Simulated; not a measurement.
# BaCu3: what a guessed cell relaxes into

Aim: relax a trial structure of BaCu3 and see where it ends.

Computed with an electronic-structure code (DFT PBE, scalar-relativistic, plane waves, PAW, unless a step's input says otherwise).

### Step 1. Starting point

It takes space group Fm-3m (No. 225, cubic). The conventional cell has a = 6.707 Å, b = 6.707 Å, c = 6.707 Å, α = 90.00°, β = 90.00°, γ = 90.00°. Around Ba (site symmetry m-3m) lie 8 Cu at 2.90 Å. Around Cu (site symmetry -43m) lie 4 Ba at 2.90 Å and 4 Cu at 2.90 Å. Around Cu (site symmetry m-3m) lie 8 Cu at 2.90 Å.

As a file:

```
CELL_PARAMETERS angstrom
0.00000 3.35373 3.35373
3.35373 0.00000 3.35373
3.35373 3.35373 0.00000
ATOMIC_POSITIONS crystal
Ba 0.00000 0.00000 0.00000
Cu 0.25000 0.25000 0.25000
Cu 0.50000 0.50000 0.50000
Cu 0.75000 0.75000 0.75000
```

The cell is invented: random cell by space group and Wyckoff sites (Fm-3m, No. 225). The dimensions are guesses.

### Step 2. The guess as it stands, on a coarse mesh

Contents of input.yaml:

```yaml
crystal:
  lattice:
    - [0.0, 3.35373013, 3.35373013]
    - [3.35373013, 0.0, 3.35373013]
    - [3.35373013, 3.35373013, 0.0]
  atoms:
    - { symbol: Ba, position: [0.0, 0.0, 0.0] }
    - { symbol: Cu, position: [0.25, 0.25, 0.25] }
    - { symbol: Cu, position: [0.5, 0.5, 0.5] }
    - { symbol: Cu, position: [0.75, 0.75, 0.75] }
basis:
  ecutwfc: 420
kpoints:
  mp_grid: { grid: [4, 4, 4] }
hamiltonian:
  xc: pbe
scf:
  occupations: { method: gaussian, width: 0.1 }
  lower_state_search: "off"
output:
  forces: true
  stress: true
  eigenvalues: true
```

On the command line:

```console
> dft run input.yaml --threads 1 --pin off --max-ram 2048MiB --backend cpu --events-out ev --progress --plain --runs-dir out
```

The program printed (excerpt; [...] marks lines left out):

```text
Warning: RAYON_NUM_THREADS=1 ignored (pool sized by the plan → 1); use --threads N
[...]
Pseudopotentials: kind: paw
Pseudopotential: Ba, paw, valence charge 10, recommended cutoff 420 eV (normal), Ba.paw
Pseudopotential: Cu, paw, valence charge 19, recommended cutoff 420 eV (normal), Cu.paw
Functional definition: PBE
[...]
Crystal: 4 atoms, lattice volume = 75.442 Å³
Basis set: ecut = 420 eV, 1459 PW (Γ), exchange–correlation on 64×64×64 points (8 copies of the dense FFT grid, shifted against one another)
Bands: 41, of which v1, the nominal top of the filled ones, is band 34 counted from 1 (33 counted from 0)
Symmetry: 48 space group operations
Space group: Fm-3m (ITA 225), of the structure as read, at distance tolerance 4.2e-5 Å
k-points: 8 of 64
[...]
SCF iter   1: F=—  HF=-25823.236510 eV  |F-HF|=—  |Δ(HF+E_count)|=         —  Δρ=4.86e-3  dr2=1.07e-2  ethr=1.77e-3  ⟨swp⟩=8.4  Hψ=1569  notcnv=0  defer=2
[...]
SCF iter   7: F=-25823.235236 eV  HF=-25823.235236 eV  |F-HF|=5.86e-8  |Δ(HF+E_count)|=   3.29e-9  Δρ=6.70e-6  dr2=4.05e-8  ethr=1.49e-10  ⟨swp⟩=7.1  Hψ=1699  notcnv=0
[...]
SCF converged after 7 iterations
Free energy (F): -25823.235236 eV
[...]
E sigma→0 (E₀):  -25823.221981 eV
Entropy (-TS):   -0.026510 eV (-6.627 meV/atom)
Fermi energy:    12.331141 eV
[...]
--- Forces (eV/Å), atoms counted from 1 ---
  atom   1  Ba    -0.00000000     0.00000000     0.00000000
  atom   2  Cu    -0.00000000     0.00000000    -0.00000000
  atom   3  Cu     0.00000000    -0.00000000     0.00000000
  atom   4  Cu    -0.00000000    -0.00000000    -0.00000000
[...]
--- Stress (GPa, compression-positive) ---
        7.708148      -0.000000      -0.000000
       -0.000000       7.708148      -0.000000
        0.000000       0.000000       7.708148
  P = ⅓ Tr σ = 7.7081 GPa (77.081 kbar)
--- Band table (eV; the first three rows and the last of 8) ---
[...]
```

It took 2.6 s on 1 thread of Intel Xeon Platinum 8488C (Sapphire Rapids), shared host; peak memory 0.39 GiB.

From the probe: pressure 7.7 GPa, largest force 0.00 eV/Å, gap on this mesh none (metal). A cheap, loose relaxation comes first.

### Step 3. Coarse relaxation

input.yaml: that of step 2 with these lines changed.

```diff
@@ -23 +23,6 @@
   eigenvalues: true
+relax:
+  adjacent_minimum: "off"
+  f_tol: 0.04
+  max_steps: 70
+  cell: { stress_tol: 0.4 }
```

On the command line:

```console
> dft run input.yaml --threads 1 --pin off --max-ram 2048MiB --backend cpu --events-out ev --progress --plain --runs-dir out
```

The program printed:

```text
Warning: RAYON_NUM_THREADS=1 ignored (pool sized by the plan → 1); use --threads N
Engine: dft, x86_64-unknown-linux-gnu
[... 4 set-up lines as earlier in the session ...]
  parameter kappa = 0.804
  parameter beta = 0.06672455060314922
  exchange = pbe_x(kappa = kappa, mu = beta*pi^2/3)
  correlation = pbe_c(beta = beta)
Crystal: 4 atoms, lattice volume = 75.442 Å³
Basis set: ecut = 420 eV, 1459 PW (Γ), exchange–correlation on 64×64×64 points (8 copies of the dense FFT grid, shifted against one another)
Bands: 41, of which v1, the nominal top of the filled ones, is band 34 counted from 1 (33 counted from 0)
[... 2 set-up lines as earlier in the session ...]
k-points: 8 of 64
Non-local potential: Ba, projectors of the file, l = 0: 3, l = 1: 2, l = 2: 2, l = 3: 2
Non-local potential: Cu, projectors of the file, l = 0: 3, l = 1: 2, l = 2: 3, l = 3: 1
PAW form: soft (Blöchl's): semilocal exchange-correlation on the pseudo side does not see the compensation charge
PAW one-centre angular grid: Ba, 194 points (default); XC on 64 Gauss nodes
PAW one-centre angular grid: Cu, 590 points (default); XC on 64 Gauss nodes
Initial density: superposition of atomic densities (neutral atoms: chi_scale 0, normalization atom), corrected by the library's trained network
Initial wavefunctions: pseudopotential atomic-orbital guess
Functional: x = pbe(κ = 0.804, μ = 0.2195149727645171), c = pbe(β = 0.06672455060314922)
SCF iter   1: F=—  HF=-25823.236510 eV  |F-HF|=—  |Δ(HF+E_count)|=         —  Δρ=4.86e-3  dr2=1.07e-2  ethr=1.77e-3  ⟨swp⟩=8.4  Hψ=1569  notcnv=0  defer=2
preconditioner: auto → Resta (q_TF=auto, 2.675 Å⁻¹)  ε∞=10.5  [insulator: Δε(μ)=0.184 eV  Ē_g=9.092 eV  σ=0.100 eV  W_gap=0.58  n_scr=26 (ndim 8)  ℏωp=28.0 eV  f_vac=0.000  D(μ)=5.30/eV (n_scr^D=58)  ε∞_Penn≈10.5]
SCF iter   2: F=—  HF=-25823.235297 eV  |F-HF|=—  |Δ(HF+E_count)|=   1.21e-3  Δρ=1.18e-3  dr2=7.09e-4  ethr=1.60e-5  ⟨swp⟩=2.4  Hψ=653  notcnv=0  defer=4
SCF iter   3: F=—  HF=-25823.235274 eV  |F-HF|=—  |Δ(HF+E_count)|=   2.31e-5  Δρ=8.81e-4  dr2=4.06e-4  ethr=1.06e-6  ⟨swp⟩=2.8  Hψ=577  notcnv=0  defer=4
SCF iter   4: F=—  HF=-25823.235238 eV  |F-HF|=—  |Δ(HF+E_count)|=   3.65e-5  Δρ=1.50e-4  dr2=1.36e-5  ethr=6.06e-7  ⟨swp⟩=2.2  Hψ=406  notcnv=0  defer=4
SCF iter   5: F=—  HF=-25823.235237 eV  |F-HF|=—  |Δ(HF+E_count)|=   6.74e-7  Δρ=1.29e-4  dr2=8.52e-6  ethr=2.03e-8  ⟨swp⟩=2.0  Hψ=575  notcnv=0  defer=4
SCF iter   6: F=—  HF=-25823.235236 eV  |F-HF|=—  |Δ(HF+E_count)|=   1.09e-6  Δρ=3.39e-5  dr2=7.34e-7  ethr=1.27e-8  ⟨swp⟩=2.0  Hψ=485  notcnv=0  defer=4
SCF iter   7: F=-25823.235236 eV  HF=-25823.235236 eV  |F-HF|=5.85e-8  |Δ(HF+E_count)|=   3.37e-9  Δρ=6.69e-6  dr2=4.06e-8  ethr=1.49e-10  ⟨swp⟩=9.0  Hψ=1845  notcnv=0
SCF 1 converged in 7 iterations: F = -25823.235236 eV  dr2 = 4.06e-8
relax step   1: F+E_penalty+E_count = -25823.23523590 eV  Δ(F+E_penalty+E_count) = +0.000e0 eV  max|allowed force component| = 4.048e-18 eV/Å  Δτ_max = 0.0000 Å  P = +7.708 GPa  Ω = 75.442 Å³  (7 SCF iters, dr2 threshold 1.00e-7 eV, accepted)
Crystal: 4 atoms, lattice volume = 87.022 Å³
Basis set: ecut = 420 eV, 1687 PW (Γ), exchange–correlation on 64×64×64 points (8 copies of the dense FFT grid, shifted against one another)
Initial density: handed on by an earlier stage of this run
Initial wavefunctions: those handed on with the density
iter 1 solved again at ethr=2.53e-3 eV; its pass at ethr=3.10e-3 eV (dr2=1.70e0 eV) is discarded
SCF iter   1: F=—  HF=-25823.816412 eV  |F-HF|=—  |Δ(HF+E_count)|=         —  Δρ=4.88e-2  dr2=1.69e0  ethr=2.53e-3  ⟨swp⟩=1.9  Hψ=2028  notcnv=0
preconditioner: auto → Resta (q_TF=auto, 2.612 Å⁻¹)  ε∞=11.4  [insulator: Δε(μ)=0.160 eV  Ē_g=7.901 eV  σ=0.100 eV  W_gap=0.69  n_scr=26 (ndim 8)  ℏωp=25.5 eV  f_vac=0.000  D(μ)=3.74/eV (n_scr^D=26)  ε∞_Penn≈11.4]
SCF iter   2: F=—  HF=-25823.716015 eV  |F-HF|=—  |Δ(HF+E_count)|=   1.00e-1  Δρ=4.42e-2  dr2=7.77e-1  ethr=2.52e-3  ⟨swp⟩=3.0  Hψ=699  notcnv=0
preconditioner: auto → Kerker (q_TF=auto, 2.612 Å⁻¹)  [metal: Δε(μ)=0.068 eV  Ē_g=7.252 eV  σ=0.100 eV  W_gap=0.37  n_scr=26 (ndim 8)  ℏωp=25.5 eV  f_vac=0.000  D(μ)=5.10/eV (n_scr^D=58)]
SCF iter   3: F=—  HF=-25823.506181 eV  |F-HF|=—  |Δ(HF+E_count)|=   2.10e-1  Δρ=9.13e-3  dr2=1.09e-1  ethr=1.16e-3  ⟨swp⟩=2.1  Hψ=651  notcnv=0  defer=20
SCF iter   4: F=—  HF=-25823.476555 eV  |F-HF|=—  |Δ(HF+E_count)|=   2.96e-2  Δρ=6.01e-3  dr2=1.36e-2  ethr=1.62e-4  ⟨swp⟩=2.0  Hψ=612  notcnv=0  defer=20
SCF iter   5: F=—  HF=-25823.479894 eV  |F-HF|=—  |Δ(HF+E_count)|=   3.34e-3  Δρ=3.90e-3  dr2=9.15e-3  ethr=2.03e-5  ⟨swp⟩=2.2  Hψ=621  notcnv=0  defer=20
SCF iter   6: F=—  HF=-25823.479848 eV  |F-HF|=—  |Δ(HF+E_count)|=   4.57e-5  Δρ=4.48e-3  dr2=1.26e-2  ethr=1.37e-5  ⟨swp⟩=2.0  Hψ=564  notcnv=0  defer=20
SCF iter   7: F=—  HF=-25823.477931 eV  |F-HF|=—  |Δ(HF+E_count)|=   1.92e-3  Δρ=4.88e-4  dr2=1.95e-4  ethr=1.37e-5  ⟨swp⟩=2.0  Hψ=465  notcnv=0  defer=20
SCF iter   8: F=—  HF=-25823.477892 eV  |F-HF|=—  |Δ(HF+E_count)|=   3.95e-5  Δρ=5.72e-5  dr2=3.28e-6  ethr=2.91e-7  ⟨swp⟩=2.0  Hψ=573  notcnv=0  defer=20
SCF iter   9: F=—  HF=-25823.477892 eV  |F-HF|=—  |Δ(HF+E_count)|=   4.26e-7  Δρ=9.70e-5  dr2=5.83e-6  ethr=4.90e-9  ⟨swp⟩=2.2  Hψ=578  notcnv=0  defer=20
SCF iter  10: F=-25823.477891 eV  HF=-25823.477891 eV  |F-HF|=5.75e-8  |Δ(HF+E_count)|=   7.70e-7  Δρ=9.04e-6  dr2=4.88e-8  ethr=5.97e-10  ⟨swp⟩=10.2  Hψ=1933  notcnv=0
SCF 2 converged in 10 iterations: F = -25823.477891 eV  dr2 = 4.88e-8
relax step   2: F+E_penalty+E_count = -25823.47789137 eV  Δ(F+E_penalty+E_count) = -2.427e-1 eV  max|allowed force component| = 5.262e-17 eV/Å  Δτ_max = 0.0000 Å  P = -0.065 GPa  Ω = 87.022 Å³  energy of the carried Pulay correction = -2.978e-3 eV  (10 SCF iters, dr2 threshold 4.00e-7 eV, accepted)
Basis set: ecut = 420 eV, 1687 PW (Γ), exchange–correlation on 72×72×72 points (8 copies of the dense FFT grid, shifted against one another)
Initial wavefunctions: pseudopotential atomic-orbital guess (no wavefunctions were taken with the density)
iter 1 solved again at ethr=1.68e-7 eV; its pass at ethr=3.10e-3 eV (dr2=1.13e-4 eV) is discarded
SCF iter   1: F=—  HF=-25823.458548 eV  |F-HF|=—  |Δ(HF+E_count)|=         —  Δρ=1.99e-3  dr2=9.39e-5  ethr=1.68e-7  ⟨swp⟩=3.4  Hψ=2588  notcnv=0
preconditioner: auto → Resta (q_TF=auto, 2.612 Å⁻¹)  ε∞=12.8  [insulator: Δε(μ)=0.184 eV  Ē_g=7.426 eV  σ=0.100 eV  W_gap=0.72  n_scr=26 (ndim 8)  ℏωp=25.5 eV  f_vac=0.000  D(μ)=3.77/eV (n_scr^D=26)  ε∞_Penn≈12.8]
SCF iter   2: F=—  HF=-25823.475551 eV  |F-HF|=—  |Δ(HF+E_count)|=   1.70e-2  Δρ=1.06e-3  dr2=5.93e-5  ethr=1.40e-7  ⟨swp⟩=2.1  Hψ=517  notcnv=0
SCF iter   3: F=—  HF=-25823.480578 eV  |F-HF|=—  |Δ(HF+E_count)|=   5.03e-3  Δρ=3.11e-4  dr2=2.60e-6  ethr=8.86e-8  ⟨swp⟩=2.0  Hψ=539  notcnv=0
SCF iter   4: F=—  HF=-25823.481105 eV  |F-HF|=—  |Δ(HF+E_count)|=   5.27e-4  Δρ=1.82e-5  dr2=1.72e-7  ethr=3.88e-9  ⟨swp⟩=2.0  Hψ=594  notcnv=0
SCF iter   5: F=—  HF=-25823.481105 eV  |F-HF|=—  |Δ(HF+E_count)|=   7.29e-7  Δρ=9.47e-6  dr2=4.41e-8  ethr=2.57e-10  ⟨swp⟩=2.2  Hψ=594  notcnv=0
SCF iter   6: F=—  HF=-25823.481106 eV  |F-HF|=—  |Δ(HF+E_count)|=   1.47e-7  Δρ=7.60e-6  dr2=2.81e-8  ethr=6.58e-11  ⟨swp⟩=2.0  Hψ=587  notcnv=0
SCF iter   7: F=-25823.481106 eV  HF=-25823.481106 eV  |F-HF|=9.39e-10  |Δ(HF+E_count)|=   3.55e-8  Δρ=1.01e-6  dr2=6.92e-10  ethr=3.82e-12  ⟨swp⟩=4.8  Hψ=1475  notcnv=0
SCF 3 converged in 7 iterations: F = -25823.481106 eV  dr2 = 6.92e-10
relax step   3: F+E_penalty+E_count = -25823.48110560 eV  Δ(F+E_penalty+E_count) = -3.214e-3 eV  max|allowed force component| = 5.898e-17 eV/Å  Δτ_max = 0.0000 Å  P = -0.000 GPa  Ω = 87.022 Å³  stress off target by 2.66e-4 GPa  SCF on the basis re-selected at this cell (its energy is not comparable with the rows above)  (7 SCF iters)
basis re-selected at this cell: Δ(F+E_penalty+E_count) = -3.214e-3 eV, ΔP = +0.065 GPa vs the last step (what re-selecting the basis moved, of the pressure what is left beyond the Pulay correction that the steps carried, after the strain that the cell walked since its last selection, with what the two solves' SCF thresholds leave and, on support functions, any second-order correction that the steps lacked; it is no measure of the basis error at this ecutwfc). The dense FFT grid was sized anew with the basis: this SCF ran on 36×36×36 points, the steps before it on 32×32×32, so part of this shift can come from that change (see relax.cell in the input reference). This SCF's stress stands 2.66e-4 GPa from its target on what of the cell is left free (relax.cell.stress_tol is 4.00e-1 GPa) and its largest allowed force component is 5.90e-17 eV/Å (relax.f_tol is 4.00e-2 eV/Å): within both
SCF converged after 7 iterations
Free energy (F): -25823.481106 eV
Harris-Foulkes:  -25823.481106 eV  (|F-HF|=9.39e-10)
Internal energy: -25823.462174 eV  (E = F + TS)
E sigma→0 (E₀):  -25823.471640 eV
Entropy (-TS):   -0.018931 eV (-4.733 meV/atom)
Fermi energy:    10.189185 eV
--- Per-component energies (eV) ---
  E_band       = -1425.348571
  E_kinetic    = 1069.955558
  E_local      = -15928.413602  (includes V_loc(G=0)·N_el)
  E_nonlocal   = 1244.038645
  E_hartree    = 7043.754524
  E_xc         = -431.584655
  E_vxc        = -475.223694  (∫ρ·V_xc dr)
  E_paw        = -10231.674643  (= ΣΔE_a)
  E_vpaw       = -1423.218030  (= ΣTr[D̂ρ^β])
  E_aug_tail   = 0.000734  (compensation charges beyond the density's cutoff)
  E_ewald      = -8589.538734
  E_smearing   = -0.018931  (= −TS)
  E_closure    = 0.000000  (closes the sum)
  Σ components = -25823.481106   (vs F -25823.481106, Δ=0.00e0)
--- Forces (eV/Å), atoms counted from 1 ---
  atom   1  Ba    -0.00000000     0.00000000    -0.00000000
  atom   2  Cu    -0.00000000    -0.00000000    -0.00000000
  atom   3  Cu     0.00000000     0.00000000     0.00000000
  atom   4  Cu     0.00000000     0.00000000     0.00000000
  max |Σ_I F_I| component: 4.63e-18 eV/Å
--- Stress (GPa, compression-positive) ---
       -0.000266       0.000000       0.000000
        0.000000      -0.000266       0.000000
        0.000000       0.000000      -0.000266
  P = ⅓ Tr σ = -0.0003 GPa (-0.003 kbar)
--- Band table (eV; the first three rows and the last of 8) ---
  k-point 0: bands = ["-101.5690", "-101.5689", "-101.3938", "-58.9605", "-58.9605", "-58.9605", "-58.9599", "-58.9599", "-58.9599", "-58.7794", "-58.7794", "-58.7794", "-16.5340", "-1.8885", "-1.8885", "-1.8885", "4.9782", "7.5666", "7.5666", "8.1130", "8.1130", "8.1130", "8.1674", "8.1674", "8.1674", "8.3714", "8.3714", "8.3714", "8.5317", "8.5317", "8.6480", "8.6480", "11.5894", "11.5894", "11.5894", "12.2660", "14.2636", "14.2636", "14.2636", "14.7362", "14.7362"]
  k-point 1: bands = ["-101.5689", "-101.5689", "-101.3938", "-58.9604", "-58.9604", "-58.9604", "-58.9600", "-58.9600", "-58.9600", "-58.7794", "-58.7794", "-58.7794", "-16.5260", "-2.0556", "-1.9060", "-1.9060", "5.7807", "7.7078", "7.7078", "7.8346", "8.0284", "8.0284", "8.1337", "8.1337", "8.1473", "8.3362", "8.3362", "8.4652", "8.6169", "8.6169", "8.6523", "8.6523", "9.7727", "11.5484", "11.5484", "12.7462", "13.4828", "13.4828", "15.2311", "16.6254", "16.9130"]
  k-point 2: bands = ["-101.5689", "-101.5689", "-101.3938", "-58.9602", "-58.9602", "-58.9602", "-58.9602", "-58.9602", "-58.9602", "-58.7794", "-58.7794", "-58.7794", "-16.5179", "-2.2071", "-1.9233", "-1.9233", "7.2276", "7.3332", "7.9409", "7.9409", "7.9761", "7.9761", "8.0050", "8.1017", "8.1017", "8.1759", "8.2028", "8.2028", "8.6037", "8.6037", "8.7271", "8.7271", "9.1265", "11.2320", "11.2320", "12.6158", "14.2780", "14.8126", "14.8126", "15.2994", "15.2994"]
  k-point 7: bands = ["-101.5689", "-101.5689", "-101.3938", "-58.9606", "-58.9606", "-58.9602", "-58.9602", "-58.9598", "-58.9598", "-58.7794", "-58.7794", "-58.7794", "-16.5128", "-2.0857", "-2.0857", "-1.9877", "7.0806", "7.5172", "7.5172", "7.9599", "8.0229", "8.0314", "8.0314", "8.1900", "8.2610", "8.2610", "8.4761", "8.4995", "8.5745", "8.5745", "8.7430", "9.2878", "9.6402", "9.6402", "10.3242", "13.4896", "13.4896", "14.8758", "15.2429", "16.8885", "17.2098"]
--- Relaxed structure (2 steps of the walk, 2 accepted, 1 SCFs on fresh bases) ---
  F+E_penalty+E_count = -25823.48110560 eV   max|allowed force component| = 5.898e-17 eV/Å   (the final SCF, on the basis selected at the relaxed cell)
  cell:  # Å, volume = 87.0222 Å³
    - [6.114446439474709e-34, 3.5172244738375005, 3.5172244738375005]
    - [3.5172244738375005, 1.019074406579118e-34, 3.5172244738375005]
    - [3.5172244738375005, 3.5172244738375005, -3.0572232197373543e-34]
  atoms:
    - { symbol: Ba, position: [6.50833704272701e-34, -3.4934456185225863e-34, -2.9191805853407913e-34] }
    - { symbol: Cu, position: [0.25, 0.25, 0.25] }
    - { symbol: Cu, position: [0.5, 0.5, 0.5] }
    - { symbol: Cu, position: [0.75, 0.75, 0.75] }
```

Run time: 11 s. Hardware: 1 thread of Intel Xeon Platinum 8488C (Sapphire Rapids), shared host; peak memory 0.43 GiB.

Step by step:

| step | energy from step 1 (eV/cell) | largest force component (eV/Å) | pressure (GPa) | volume (Å³) |
| --- | --- | --- | --- | --- |
| 1 | 0.0000 | 0.0000 | 7.71 | 75.44 |
| 2 | -0.2427 | 0.0000 | -0.06 | 87.02 |
| 3 | -0.2459 | 0.0000 | 0.00 | 87.02 |

Step 1 is the start. Step 3 repeats the geometry before it on a plane-wave basis chosen anew for that cell, so its energy need not be comparable with the rows above.

Lengths and angles in the start's conventional setting:

|  | before | after | change |
| --- | --- | --- | --- |
| a (Å) | 6.707 | 7.034 | +4.9 % |
| b (Å) | 6.707 | 7.034 | +4.9 % |
| c (Å) | 6.707 | 7.034 | +4.9 % |
| volume (Å³/atom) | 18.86 | 21.76 | +15.3 % |
| shortest distance (Å) | 2.904 | 3.046 | +4.9 % |
| space group (0.01 Å) | Fm-3m | Fm-3m | same |

The run keeps the 48 symmetry operations of the start, so it could not have lowered the symmetry.

[end of part 1 of 2]
